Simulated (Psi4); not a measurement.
**BHLYP/def2-SVP run of Si2H2OF2 (SMILES F[Si]1(F)O[SiH2]1)**

Aim: the vertical ionisation energy of Si2H2OF2 at BHLYP/def2-SVP, from 2 runs. 

The calculation is run with Psi4 1.11.

## 1. The molecule

The species is Si2H2OF2 (7 atoms), meant as a singlet with charge 0. SMILES: `F[Si]1(F)O[SiH2]1`. The coordinates come from a PBE0-D4/def2-TZVP relaxation.

Bond lengths: F1–Si2 1.578 Å, Si2–F3 1.578 Å, Si2–O4 1.648 Å, Si2–Si5 2.174 Å, O4–Si5 1.718 Å, Si5–H6 1.482 Å, Si5–H7 1.482 Å. Some angles: F1–Si2–F3 105.1°, F1–Si2–O4 114.7°, F1–Si2–Si5 127.3°, F3–Si2–O4 114.7°, F3–Si2–Si5 127.3°, O4–Si2–Si5 51.2°, Si2–O4–Si5 80.4°, Si2–Si5–O4 48.4°, Si2–Si5–H6 124.7°, Si2–Si5–H7 124.7°.

## 2. Energy and forces at BHLYP/def2-SVP

Input file f2h2osi2.inp:

```
memory 2200 MB

molecule molecule1 {
  0 1
  F
  Si 1 1.578382
  F 2 1.578431 1 105.11103
  O 2 1.648255 1 114.68963 3 -126.89972
  Si 4 1.718446 2 80.41017 1 -119.08744
  H 5 1.481785 4 114.33099 2 115.67457
  H 5 1.481908 6 110.41187 4 -130.59481
  symmetry c1
}

set globals {
  puream               true
  e_convergence        1e-09
  d_convergence        1e-08
  scf_type             pk
  dft_radial_points    99
  dft_spherical_points 590
}

e_tot, wfn = gradient('bhhlyp/def2-SVP', return_wfn=True)
oeprop(wfn, 'DIPOLE', 'QUADRUPOLE', 'WIBERG_LOWDIN_INDICES', title='BHHLYP')
```

Started as:

```bash
$ psi4 -n 1 f2h2osi2.inp f2h2osi2.out
```

f2h2osi2.out:

```text
Psi4 1.11 release

gradient() will perform analytic gradient computation.

   => Loading Basis Set <=

    Name: DEF2-SVP
    Role: ORBITAL
    Keyword: BASIS

         ---------------------------------------------------------
                                   SCF
                              RKS Reference
                        1 Threads,   2098 MiB Core
         ---------------------------------------------------------

  ==> Geometry <==

    Molecular point group: c1
    Full point group: C1

    Geometry (in Angstrom), charge = 0, multiplicity = 1:

       Center              X                  Y                   Z               Mass
    ------------   -----------------  -----------------  -----------------  -----------------
         F            0.121875231317    -0.342709367123    -1.840758907626    18.998403162730
         SI           0.121875231317    -0.342709367123    -0.262376907626    27.976926534650
         F            0.121875231317    -1.866562111314     0.149104848691    18.998403162730
         O           -1.075719137787     0.556460767967     0.426103549814    15.994914619570
         SI           0.296496450237     1.377815776926     1.054957256298    27.976926534650
         H            0.431845494492     2.780267707308     0.596158819715     1.007825032230
         H            0.431808787215     1.300789675014     2.528663085679     1.007825032230

  Running in c1 symmetry.

  Rotational constants: A =      0.19853  B =      0.08163  C =      0.06828 [cm^-1]
  Rotational constants: A =   5951.86531  B =   2447.33777  C =   2046.87876 [MHz]
  Nuclear repulsion =  309.676461666969658

  Charge       = 0
  Multiplicity = 1
  Electrons    = 56
  Nalpha       = 28
  Nbeta        = 28

  ==> Algorithm <==

  SCF Algorithm Type is PK.
  DIIS enabled.
  MOM disabled.
  Fractional occupation disabled.
  Guess Type is SAD.
  Energy threshold   = 1.00e-09
  Density threshold  = 1.00e-08
  Integral threshold = 1.00e-12

  ==> Primary Basis <==

  Basis Set: DEF2-SVP
    Blend: DEF2-SVP
    Number of shells: 40
    Number of basis functions: 88
    Number of Cartesian functions: 93
    Spherical Harmonics?: true
    Max angular momentum: 2

  ==> DFT Potential <==

   => LibXC <=

    Version 7.1.2

   => Composite Functional: BHANDHLYP <=

    BHandHLYP Hyb-GGA Exchange-Correlation Functional

    Defined through Gaussian implementation.

    Deriv               =              1
    GGA                 =           TRUE
    Meta                =          FALSE

    Exchange Hybrid     =           TRUE
    MP2 Hybrid          =          FALSE

   => Exchange Functionals <=

    0.5000         Becke 88

   => Exact (HF) Exchange <=

    0.5000               HF

   => Correlation Functionals <=

    1.0000   Lee, Yang & Parr

   => LibXC Density Thresholds  <==

    XC_HYB_GGA_XC_BHANDHLYP:  1.00E-15

   => Molecular Quadrature <=

    Radial Scheme          =       TREUTLER
    Pruning Scheme         =           NONE
    Nuclear Scheme         =       TREUTLER

    Blocking Scheme        =         OCTREE
    BS radius alpha        =              1
    Pruning alpha          =              1
    Radial Points          =             99
    Spherical Points       =            590
    Total Points           =         388336
    Total Blocks           =           2814
    Max Points             =            256
    Max Functions          =             85
    Weights Tolerance      =       1.00E-15

  ==> Integral Setup <==

  Using in-core PK algorithm.
   Calculation information:
      Number of atoms:                   7
      Number of AO shells:              40
      Number of primitives:             82
      Number of atomic orbitals:        93
      Number of basis functions:        88

      Integral cutoff                 1.00e-12
      Number of threads:                 1

  Performing in-core PK
  Using 15338972 doubles for integral storage.
  We computed 279005 shell quartets total.
  Whereas there are 336610 unique shell quartets.

  ==> DiskJK: Disk-Based J/K Matrices <==

    J tasked:                  Yes
    K tasked:                  Yes
    wK tasked:                  No
    Memory [MiB]:              847
    Schwarz Cutoff:          1E-12

  Cached 100.0% of DFT collocation blocks in 0.709 [GiB].

  Minimum eigenvalue in the overlap matrix is 9.0875162473E-03.
  Reciprocal condition number of the overlap matrix is 2.0244748691E-03.
    Using symmetric orthogonalization.

  ==> Pre-Iterations <==

  SCF Guess: Superposition of Atomic Densities via on-the-fly atomic UHF (no occupation information).

   -------------------------
    Irrep   Nso     Nmo
   -------------------------
     A         88      88
   -------------------------
    Total      88      88
   -------------------------

  ==> Iterations <==

                        Total Energy        Delta E     RMS |[F,P]|

   @RKS iter SAD:  -854.18721396288151   -8.54187e+02   0.00000e+00
   @RKS iter   1:  -854.53909997638550   -3.51886e-01   7.90689e-03 DIIS/ADIIS
   @RKS iter   2:  -854.39719247201469    1.41908e-01   1.04935e-02 DIIS/ADIIS
   @RKS iter   3:  -854.71758171464717   -3.20389e-01   1.04966e-03 DIIS/ADIIS
   @RKS iter   4:  -854.72031138616069   -2.72967e-03   3.97865e-04 DIIS/ADIIS
   @RKS iter   5:  -854.72072749801418   -4.16112e-04   5.67134e-05 DIIS
   @RKS iter   6:  -854.72074194448703   -1.44465e-05   9.39653e-06 DIIS
   @RKS iter   7:  -854.72074245241720   -5.07930e-07   1.95165e-06 DIIS
   @RKS iter   8:  -854.72074248083538   -2.84182e-08   6.55296e-07 DIIS
   @RKS iter   9:  -854.72074248428294   -3.44755e-09   1.41210e-07 DIIS
   @RKS iter  10:  -854.72074248446506   -1.82126e-10   2.14099e-08 DIIS
   @RKS iter  11:  -854.72074248447120   -6.13909e-12   4.87673e-09 DIIS
  Energy and wave function converged.

  ==> Post-Iterations <==

   Electrons on quadrature grid:
      Ntotal   =   55.9999925680 ; deviation = -7.432e-06

    Orbital Energies [Eh]
    ---------------------

    Doubly Occupied:

       1A    -67.245433     2A    -67.187871     3A    -25.320208
       4A    -25.320196     5A    -19.695886     6A     -5.712672
       7A     -5.664575     8A     -3.981587     9A     -3.981213
      10A     -3.979090    11A     -3.932972    12A     -3.930958
      13A     -3.929876    14A     -1.361308    15A     -1.338711
      16A     -1.134793    17A     -0.667072    18A     -0.633291
      19A     -0.603134    20A     -0.580401    21A     -0.566938
      22A     -0.541119    23A     -0.527783    24A     -0.523934
      25A     -0.481012    26A     -0.473420    27A     -0.401402
      28A     -0.322704

    Virtual:

      29A     -0.012320    30A      0.056811    31A      0.062463
      32A      0.094351    33A      0.127443    34A      0.200717
      35A      0.208884    36A      0.211619    37A      0.310825
      38A      0.348740    39A      0.373149    40A      0.433036
      41A      0.444848    42A      0.466787    43A      0.489715
      44A      0.498343    45A      0.551656    46A      0.587265
      47A      0.599332    48A      0.617170    49A      0.659930
      50A      0.755115    51A      0.833515    52A      0.883616
      53A      0.900380    54A      1.004040    55A      1.039968
      56A      1.145080    57A      1.164784    58A      1.240178
      59A      1.303878    60A      1.316170    61A      1.316372
      62A      1.387787    63A      1.424012    64A      1.424208
      65A      1.559988    66A      1.627915    67A      1.633337
      68A      1.652151    69A      1.769885    70A      1.849178
      71A      1.870377    72A      2.107792    73A      2.278613
      74A      2.810952    75A      2.815762    76A      2.836820
      77A      3.117116    78A      3.163283    79A      3.164272
      80A      3.169008    81A      3.185238    82A      3.185504
      83A      3.243601    84A      3.306216    85A      3.319251
      86A      3.449744    87A      3.651433    88A      3.756516

    Final Occupation by Irrep:
              A
    DOCC [    28 ]
    NA   [    28 ]
    NB   [    28 ]

  @RKS Final Energy:  -854.72074248447120

   => Energetics <=

    Nuclear Repulsion Energy =            309.6764616669696579
    One-Electron Energy =               -1802.0137845808076236
    Two-Electron Energy =                 674.8468911200562843
    DFT Exchange-Correlation Energy =     -37.2303106906896772
    Empirical Dispersion Energy =           0.0000000000000000
    VV10 Nonlocal Energy =                  0.0000000000000000
    Total Energy =                       -854.7207424844712023

Computation Completed

Properties will be evaluated at   0.000000,   0.000000,   0.000000 [a0]

Properties computed using the SCF density matrix

 Multipole Moments:

 ------------------------------------------------------------------------------------
     Multipole            Electronic (a.u.)      Nuclear  (a.u.)        Total (a.u.)
 ------------------------------------------------------------------------------------

 L = 1.  Multiply by 2.5417464519 to convert [e a0] to [Debye]
 Dipole X            :          0.0804292            0.5836587            0.6640879
 Dipole Y            :         -5.2895167            5.9352328            0.6457162
 Dipole Z            :         -4.0502275            4.5445809            0.4943534
 Magnitude           :                                                    1.0499274

 ------------------------------------------------------------------------------------

	total time  =          8 seconds =       0.13 minutes

         ------------------------------------------------------------
                                   SCF GRAD
         ------------------------------------------------------------

  ==> Geometry <==

    Molecular point group: c1
    Full point group: C1

    Geometry (in Angstrom), charge = 0, multiplicity = 1:

       Center              X                  Y                   Z               Mass
    ------------   -----------------  -----------------  -----------------  -----------------
         F            0.121875231317    -0.342709367123    -1.840758907626    18.998403162730
         SI           0.121875231317    -0.342709367123    -0.262376907626    27.976926534650
         F            0.121875231317    -1.866562111314     0.149104848691    18.998403162730
         O           -1.075719137787     0.556460767967     0.426103549814    15.994914619570
         SI           0.296496450237     1.377815776926     1.054957256298    27.976926534650
         H            0.431845494492     2.780267707308     0.596158819715     1.007825032230
         H            0.431808787215     1.300789675014     2.528663085679     1.007825032230

  Nuclear repulsion =  309.676461666969658

  ==> Basis Set <==

  Basis Set: DEF2-SVP
    Blend: DEF2-SVP
    Number of shells: 40
    Number of basis functions: 88
    Number of Cartesian functions: 93
    Spherical Harmonics?: true
    Max angular momentum: 2

  ==> DirectJKGrad: Integral-Direct SCF Gradients <==

    Gradient:                    1
    J tasked:                  Yes
    K tasked:                  Yes
    wK tasked:                  No
    Integrals threads:           1
    Schwarz Cutoff:          1E-12

  ==> DFT Potential <==

   => LibXC <=

    Version 7.1.2

   => Composite Functional: BHANDHLYP <=

    BHandHLYP Hyb-GGA Exchange-Correlation Functional

    Defined through Gaussian implementation.

    Deriv               =              1
    GGA                 =           TRUE
    Meta                =          FALSE

    Exchange Hybrid     =           TRUE
    MP2 Hybrid          =          FALSE

   => Exchange Functionals <=

    0.5000         Becke 88

   => Exact (HF) Exchange <=

    0.5000               HF

   => Correlation Functionals <=

    1.0000   Lee, Yang & Parr

   => LibXC Density Thresholds  <==

    XC_HYB_GGA_XC_BHANDHLYP:  1.00E-15

   => Molecular Quadrature <=

    Radial Scheme          =       TREUTLER
    Pruning Scheme         =           NONE
    Nuclear Scheme         =       TREUTLER

    Blocking Scheme        =         OCTREE
    BS radius alpha        =              1
    Pruning alpha          =              1
    Radial Points          =             99
    Spherical Points       =            590
    Total Points           =         388336
    Total Blocks           =           2814
    Max Points             =            256
    Max Functions          =             85
    Weights Tolerance      =       1.00E-15

  -Total Gradient:
     Atom            X                  Y                   Z
    ------   -----------------  -----------------  -----------------
       1       -0.000831402418     0.000297769913     0.011716200850
       2       -0.000088977139    -0.007892497753    -0.006078514874
       3       -0.000829918393     0.011346166954    -0.002760782979
       4        0.005104512456     0.000181372979     0.000137650529
       5       -0.002515083843    -0.007100975606    -0.005486391034
       6       -0.000426068011     0.002942900073    -0.000613429010
       7       -0.000423153018     0.000173886183     0.003045841586

	total time  =          2 seconds =       0.03 minutes

Properties will be evaluated at   0.000000,   0.000000,   0.000000 [a0]

Properties computed using the BHHLYP density matrix

 Multipole Moments:

 ------------------------------------------------------------------------------------
     Multipole            Electronic (a.u.)      Nuclear  (a.u.)        Total (a.u.)
 ------------------------------------------------------------------------------------

 L = 1.  Multiply by 2.5417464519 to convert [e a0] to [Debye]
 Dipole X            :          0.0804292            0.5836587            0.6640879
 Dipole Y            :         -5.2895167            5.9352328            0.6457162
 Dipole Z            :         -4.0502275            4.5445809            0.4943534
 Magnitude           :                                                    1.0499274

 L = 2.  Multiply by 1.3450342976 to convert [e a0^2] to [Debye ang]
 Quadrupole XX       :        -71.2300802           40.4829443          -30.7471358
 Quadrupole XY       :          2.1978035           -1.1257028            1.0721007
 Quadrupole XZ       :          1.6841366           -0.8632598            0.8208767
 Quadrupole YY       :       -289.6414587          259.0244369          -30.6170219
 Quadrupole YZ       :       -111.5358911          112.9341639            1.3982728
 Quadrupole ZZ       :       -229.3617393          197.9889657          -31.3727736
 Traceless XX        :        125.5143459         -125.3491713            0.1651746
 Traceless YY        :        -92.8970327           93.1923213            0.2952886
 Traceless ZZ        :        -32.6173132           32.1568500           -0.4604632

 ------------------------------------------------------------------------------------

  Wiberg Bond Indices using Orthogonal Lowdin Orbitals:

  Irrep: 1 Size: 7 x 7

                 1                   2                   3                   4                   5

    1     0.00000000000000     1.31861405523720     0.03053626726933     0.02536936978389     0.03197808050390
    2     1.31861405523720     0.00000000000000     1.31855718162840     1.32195705477575     1.07130314429562
    3     0.03053626726933     1.31855718162840     0.00000000000000     0.02536499747923     0.03197735682012
    4     0.02536936978389     1.32195705477575     0.02536499747923     0.00000000000000     1.14587018940378
    5     0.03197808050390     1.07130314429562     0.03197735682012     1.14587018940378     0.00000000000000
    6     0.00084728932102     0.02120237157585     0.00185021143397     0.02228971223642     0.96751235060032
    7     0.00185077648443     0.02120035942914     0.00084727901330     0.02229154334442     0.96749953037827

                 6                   7

    1     0.00084728932102     0.00185077648443
    2     0.02120237157585     0.02120035942914
    3     0.00185021143397     0.00084727901330
    4     0.02228971223642     0.02229154334442
    5     0.96751235060032     0.96749953037827
    6     0.00000000000000     0.01635808715755
    7     0.01635808715755     0.00000000000000

  Atomic Valences:

 #  #
 Irrep: 1
      1:    1.409195838599782
      2:    5.072834166941972
      3:    1.409133293644339
      4:    2.563142867023493
      5:    4.216140652002013
      6:    1.030060022325128
      7:    1.030047575807117

    Psi4 run time: 0:00:09.69
```

Run time: 11 s. Hardware: 1 thread of Intel Xeon 6975P-C (Granite Rapids), shared host; peak memory 1.1 GiB.

(Part 1 of 2 ends here.)
